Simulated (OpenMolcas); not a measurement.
**InH2Br (SMILES [H][In]([H])[Br]): a chain of runs**

We compute a series of 11 runs (HF/ANO-R0, CASSCF(4,4)/ANO-R1, CASPT2[IPEA 0](4,4)/ANO-R1, MC-PDFT[ftrevPBE](4,4)/ANO-R1, CASPT2[IPEA 0](3,4)/ANO-R1, CASPT2(4,4)/ANO-R1, MC-PDFT[tOPBE](4,4)/ANO-R1) of BrH2In. 

The calculation is run with OpenMolcas 26.06.

1 further run of the same task is left out (set aside as unsound or not needed).

## (1) The system as given

InH2Br has 4 atoms, charge 0, and is taken as a singlet. SMILES: `[H][In]([H])[Br]`. The shape comes from GFN2-xTB, which is rough for such elements, and wasn't checked as a minimum.

Bond lengths: In1–Br4 2.455 Å, In1–H2 1.709 Å, In1–H3 1.708 Å. Angles: H2–In1–Br4 119.1°, H3–In1–Br4 119.2°, H2–In1–H3 121.7°.

## (2) A single-point energy at HF/ANO-R0 (sfX2C) (run 1)

Contents of geom.xyz:

```xyz
4

In     0.100830     0.170160    -0.002840
H      1.808980     0.117430     0.011400
H     -0.751840     1.649560    -0.020100
Br    -1.157970    -1.937140     0.011540
```

Contents of step1.input:

```
* BrH2In Hartree-Fock

&GATEWAY
  Coord=geom.xyz
  Basis=ANO-R0
  Group=NoSym

&SEWARD

&SCF
  PrOrbitals=1 2
```

On the command line:

```bash
$ export MOLCAS_MEM=1860
$ pymolcas step1.input > step1.log
```

The log of the run:

```text
--- Start Module: gateway ---
[...]
--- Stop Module: gateway /rc=_RC_ALL_IS_WELL_ ---
--- Start Module: seward ---
[...]
      Basis functions           47
--- Stop Module: seward /rc=_RC_ALL_IS_WELL_ ---
[...]
--- Start Module: scf ---
[...]
       Convergence after   9 Iterations
[...]
::    Total SCF energy                              -8483.8060519075
[...]
      Total spin, S                                     0.0000000000
[...]
      Total electronic charge=   86.000000
      Total            charge=   -0.000000
[...]
      Dipole Moment (debye):
      Origin of the operator (angstrom)=   -0.4020   -0.6717    0.0029
                   X= -4.9391E-01               Y= -8.1460E-01               Z= -9.1752E-03           Total=  9.5269E-01
      Quadrupole Moment (debye*angstrom):
[...]
--- Stop Module: scf /rc=_RC_ALL_IS_WELL_ ---
[...]
```

It took 5.1 s on 1 thread of Arm Neoverse V1, shared host; peak memory 0.39 GiB.

## (3) The excited states at CASSCF(4,4)/ANO-R1 (sfX2C, RICD fitting, 3 states averaged) (run 2)

geom.xyz is that of step 2.

Contents of step2.input:

```
&GATEWAY
Coord = geom.xyz
Basis = ANO-R0
Group = NoSym
&SEWARD
&RASSCF
FileOrb = $CurrDir/step1.ScfOrb
Alter = 3
1 39 42
1 40 43
1 44 47
Spin = 1
Nactel = 4 0 0
Inactive = 41
Ras2 = 4
CIRoot = 3 3 1
OrbListing = Nothing
>>> COPY $Project.RunFile RUNFIL1
>>> COPY $Project.RasOrb INPORB
&GATEWAY
Coord = geom.xyz
Basis = ANO-R1
Group = NoSym
RICD
&SEWARD
>>> COPY $Project.RunFile RUNFIL2
&EXPBAS
&RASSCF
FileOrb = $Project.ExpOrb
Spin = 1
Nactel = 4 0 0
Inactive = 41
Ras2 = 4
CIRoot = 3 3 1
OrbListing = Nothing
```

On the command line:

```bash
$ export MOLCAS_MEM=1860
$ pymolcas step2.input > step2.log
```

The log of the run:

```text
--- Start Module: gateway ---
[...]
      Basis functions           47
[...]
      Number of active orbitals                  4
[...]
      Spin quantum number                      0.0
[...]
      Active orbitals                            4
[...]
      Number of CSFs                            20
[...]
      Number of root(s) required                 3
[...]
      Convergence after119 iterations
[...]
      printout of CI-coefficients larger than  0.05 for root  1
      energy=   -8483.808373
      conf/sym  1111     Coeff  Weight
             1  2200   0.97034 0.94157
             5  u20d  -0.22224 0.04939
            14  0202  -0.09335 0.00871
[...]
      Natural orbitals and occupation numbers for root  1
      sym 1:   1.972942   1.999452   0.000108   0.027497
      Natural orbitals and occupation numbers for root  2
      sym 1:   1.993792   1.000124   0.999876   0.006207
      Natural orbitals and occupation numbers for root  3
      sym 1:   1.999760   1.000026   0.000438   0.999777
      ************************************************************************************************************************
      *                                                    Final results                                                     *
[...]
::    RASSCF root number  1 Total energy:  -8483.80837277
::    RASSCF root number  2 Total energy:  -8483.66627854
::    RASSCF root number  3 Total energy:  -8483.61871677
[...]
      Basis functions           92
[...]
      Convergence after 20 iterations
[...]
      Natural orbitals and occupation numbers for root  1
      sym 1:   1.987743   1.999595   0.000069   0.012594
      Natural orbitals and occupation numbers for root  2
      sym 1:   1.995945   1.000054   0.999946   0.004055
      Natural orbitals and occupation numbers for root  3
      sym 1:   1.999831   1.000033   0.000307   0.999830
      ************************************************************************************************************************
      *                                                    Final results                                                     *
[...]
::    RASSCF root number  1 Total energy:  -8484.00786305
::    RASSCF root number  2 Total energy:  -8483.82726620
::    RASSCF root number  3 Total energy:  -8483.77825878
[...]
      Total electronic charge=   86.000000
      Total            charge=   -0.000000
[...]
      Dipole Moment (debye):
      Origin of the operator (angstrom)=   -0.4020   -0.6717    0.0029
                   X= -1.1431E+00               Y= -1.9112E+00               Z= -1.7724E-02           Total=  2.2270E+00
      Quadrupole Moment (debye*angstrom):
[...]
```

It took 36 s on 1 thread of Arm Neoverse V1, shared host; peak memory 0.39 GiB.

The roots found:

| excited state | energy (eV) |
| --- | --- |
| 1 | 4.914 |
| 2 | 6.248 |

Run 3 isn't shown in full; the table further down has it.

## (4) The vertical excitations at MC-PDFT[ftrevPBE](4,4)/ANO-R1 (sfX2C, RICD fitting, 3 states averaged) (run 4)

geom.xyz is that of step 3.

Contents of step4.input:

```
>>> EXPORT MOLCAS_PRINT=2
&GATEWAY
COORD = geom.xyz
BASIS = ANO-R1
GROUP = NoSym
RICD
&SEWARD
&RASSCF
FILEORB = $CurrDir/step2.RasOrb
SPIN = 1
NACTEL = 4 0 0
INACTIVE = 41
RAS2 = 4
CIROOT = 3 3 1
ORBLISTING = Nothing
&MCPDFT
KSDFT = FT:revPBE
```

On the command line:

```bash
$ export MOLCAS_MEM=1860
$ pymolcas step4.input > step4.log
```

The log of the run:

```text
--- Start Module: gateway ---
[...]
--- Stop Module: gateway /rc=_RC_ALL_IS_WELL_ ---
[...]
      Basis functions           92
[...]
--- Start Module: rasscf ---
[...]
      Number of active orbitals                  4
[...]
      Spin quantum number                      0.0
[...]
      Active orbitals                            4
[...]
      Number of CSFs                            20
[...]
      Number of root(s) required                 3
[...]
      Convergence after  4 iterations
[...]
      printout of CI-coefficients larger than  0.05 for root  1
      energy=   -8484.007863
      conf/sym  1111     Coeff  Weight
             1  2200   0.98320 0.96669
             5  u20d  -0.17008 0.02893
            14  0202  -0.06444 0.00415
[...]
      Natural orbitals and occupation numbers for root  1
      sym 1:   1.987744   1.999595   0.000069   0.012593
      Natural orbitals and occupation numbers for root  2
      sym 1:   1.995945   1.000050   0.999950   0.004055
      Natural orbitals and occupation numbers for root  3
      sym 1:   1.999831   1.000032   0.000307   0.999830
      ************************************************************************************************************************
      *                                                    Final results                                                     *
[...]
::    RASSCF root number  1 Total energy:  -8484.00786265
::    RASSCF root number  2 Total energy:  -8483.82726576
::    RASSCF root number  3 Total energy:  -8483.77825962
[...]
      Total electronic charge=   86.000000
      Total            charge=   -0.000000
[...]
      Dipole Moment (debye):
      Origin of the operator (angstrom)=   -0.4020   -0.6717    0.0029
                   X= -1.1431E+00               Y= -1.9112E+00               Z= -1.7722E-02           Total=  2.2270E+00
      Quadrupole Moment (debye*angstrom):
[...]
--- Stop Module: rasscf /rc=_RC_ALL_IS_WELL_ ---
[...]
--- Start Module: mcpdft ---
[...]
 ###    WARNING: Deprecation warning: KSDF should be replaced                ###
 ###    with FUNC keyword                                                    ###
 ###############################################################################
[...]
::    MCPDFT root number  1 Total energy:  -8489.04245134
::    MCPDFT root number  2 Total energy:  -8488.85440436
::    MCPDFT root number  3 Total energy:  -8488.83222459
--- Stop Module: mcpdft /rc=_RC_ALL_IS_WELL_ ---
[...]
```

Run time: 21 s. Hardware: 1 thread of Arm Neoverse V1, shared host; peak memory 0.28 GiB.

The roots found:

| excited state | energy (eV) |
| --- | --- |
| 1 | 5.117 |
| 2 | 5.721 |

Runs 5 to 10 aren't shown in full; the table further down has their settings and results.

## (5) A calculation of the kind “spin-orbit” at CASPT2(4,4)/ANO-R1 (sfX2C, RICD fitting, ipea shift 0.25 Eh, pt2 variant SS, real shift 0.3 Eh, 3 states averaged) (run 11)

geom.xyz is that of step 4.

Contents of step11.input:

```
* BrH2In CASPT2

&GATEWAY
  Coord=geom.xyz
  Basis=ANO-R1
  Group=NoSym
  RICD
  AMFI
  AngMom=0.0 0.0 0.0

&SEWARD

&RASSCF
  FileOrb=$CurrDir/step2.RasOrb
  Spin=1
  Nactel=4 0 0
  Inactive=41
  Ras2=4
  CIRoot=3 3 1
  OrbListing=Nothing

&CASPT2
  Multistate=all
  NoMultistate
  Shift=0.3
>>> COPY $Project.JobMix JOB001

&RASSCF
  FileOrb=$CurrDir/step2.RasOrb
  Spin=3
  Nactel=4 0 0
  Inactive=41
  Ras2=4
  CIRoot=2 2 1
  OrbListing=Nothing

&CASPT2
  Multistate=all
  NoMultistate
  Shift=0.3
>>> COPY $Project.JobMix JOB002

&RASSI
  NrOfJobIphs=2 all
  SpinOrbit
  EJob
  SOCoupling=10
```

On the command line:

```bash
$ export MOLCAS_MEM=1860
$ pymolcas step11.input > step11.log
```

The log of the run:

```text
[...]
      Basis functions           92
[...]
      Number of active orbitals                  4
[...]
      Spin quantum number                      0.0
[...]
      Active orbitals                            4
[...]
      Number of CSFs                            20
[...]
      Number of root(s) required                 3
[...]
      Convergence after  4 iterations
[...]
      printout of CI-coefficients larger than  0.05 for root  1
      energy=   -8484.007863
      conf/sym  1111     Coeff  Weight
             1  2200   0.98320 0.96669
             5  u20d  -0.17008 0.02893
            14  0202  -0.06444 0.00415
[...]
      Natural orbitals and occupation numbers for root  1
      sym 1:   1.987744   1.999595   0.000069   0.012593
      Natural orbitals and occupation numbers for root  2
      sym 1:   1.995945   1.000050   0.999950   0.004055
      Natural orbitals and occupation numbers for root  3
      sym 1:   1.999831   1.000032   0.000307   0.999830
      ************************************************************************************************************************
      *                                                    Final results                                                     *
[...]
::    RASSCF root number  1 Total energy:  -8484.00786265
::    RASSCF root number  2 Total energy:  -8483.82726576
[...]
      Convergence after 27 iterations
[...]
      Natural orbitals and occupation numbers for root  1
      sym 1:   1.993128   1.000000   1.000000   0.006872
      Natural orbitals and occupation numbers for root  2
      sym 1:   1.991244   1.000000   0.013224   0.995532
      ************************************************************************************************************************
      *                                                    Final results                                                     *
[...]
  SPIN-FREE ENERGIES:
  (Shifted by EMIN (a.u.) =      -8484.5331921147)
 SF State       Relative EMIN(au)   Rel lowest level(eV)    D:o, cm**(-1)
     1             0.0000000000        0.0000000000              0.0000
     4             0.1832000644        4.9851277127          40207.7666
     2             0.1852753267        5.0415984774          40663.2340
     5             0.2102510147        5.7212215700          46144.7639
     3             0.2238245835        6.0905771927          49123.8180
[...]
::    SO-RASSI State    6     Total energy:   -8484.32284139805051
::    SO-RASSI State    7     Total energy:   -8484.32282951831257
::    SO-RASSI State    8     Total energy:   -8484.32278802647670
::    SO-RASSI State    9     Total energy:   -8484.30929539857607
[...]
```

Wall time 37 s (1 thread of Arm Neoverse V1, shared host); peak memory 0.28 GiB.

The roots found:

| excited state | energy (eV) | strength | label |
| --- | --- | --- | --- |
| 1 | 4.985 | 0.0000 | triplet |
| 2 | 5.042 | 0.0000 | singlet |
| 3 | 5.721 | 0.0000 | triplet |
| 4 | 6.091 | 0.0381 | singlet |

## (6) All runs side by side

| run | level | swaps | integral approximation | partner | energy (Eh) | dipole moment (D) of the reference | wall time |
| --- | --- | --- | --- | --- | --- | --- | --- |
| 1 | HF/ANO-R0 (sfX2C) | – | none | base | -8483.806052 | 0.95 | 5.1 s |
| 2 | CASSCF(4,4)/ANO-R1 (sfX2C, RICD fitting, 3 states averaged) | 3 | RICD | base | -8484.007863 | 2.31 | 36 s |
| 3 | CASPT2[IPEA 0](4,4)/ANO-R1 (sfX2C, RICD fitting, ipea shift 0 Eh, pt2 variant XDW, real shift 0.2 Eh, 3 states averaged) | 0 | RICD | base | -8484.536167 | 2.31 | 23 s |
| 4 | MC-PDFT[ftrevPBE](4,4)/ANO-R1 (sfX2C, RICD fitting, 3 states averaged) | 0 | RICD | base | -8489.042451 | 2.31 | 21 s |
| 5 | CASPT2[IPEA 0](3,4)/ANO-R1 (sfX2C, RICD fitting, ipea shift 0 Eh, pt2 variant SS, sigma2 shift 0.3) | 0 | RICD | cation | -8484.169947 | – | 37 s |
| 6 | CASPT2[IPEA 0](4,4)/ANO-R1 (sfX2C, RICD fitting, ipea shift 0 Eh, pt2 variant XMS, real shift 0.3 Eh, 3 states averaged) | 0 | RICD | base | -8484.541262 | 2.31 | 23 s |
| 7 | CASSCF(4,4)/ANO-R1 (sfX2C, RICD fitting, PCM dimethylsulfoxide, 3 states averaged) | 0 | RICD | base | -8484.013440 | 3.08 | 62 s |
| 8 | CASPT2(4,4)/ANO-R1 (sfX2C, RICD fitting, ipea shift 0.25 Eh, pt2 variant SS, real shift 0.3 Eh, 3 states averaged) | 0 | RICD | base | -8484.533192 | – | 37 s |
| 9 | MC-PDFT[tOPBE](4,4)/ANO-R1 (sfX2C, RICD fitting) | 0 | RICD | triplet | -8491.022029 | 5.06 | 48 s |
| 10 | CASSCF(4,4)/ANO-R1 (sfX2C, RICD fitting, 3 states averaged) | 0 | RICD | base | -8484.007863 | 2.31 | 20 s |
| 11 | CASPT2(4,4)/ANO-R1 (sfX2C, RICD fitting, ipea shift 0.25 Eh, pt2 variant SS, real shift 0.3 Eh, 3 states averaged) | 0 | RICD | base | -8484.533192 | – | 37 s |

## (7) Outcome

```
                                                                     quantity           value
                  run 11, CASPT2(4,4)/ANO-R1: energy of the lowest of 5 roots  -8484.53319 Eh
run 11, CASPT2(4,4)/ANO-R1: lowest excitation energy within this active space         4.99 eV
                             energy change from gas to solvent at fixed shape       -0.152 eV
```

What this shows: The solvent model (PCM, dimethylsulfoxide) lowers the energy by 0.15 eV (−3.5 kcal/mol) at the same shape. It holds the electrostatic part alone, without cavity or dispersion terms. In run 1 the basis is minimal, so the values are rough. All runs together took 5.8 min, the longest 62 s.
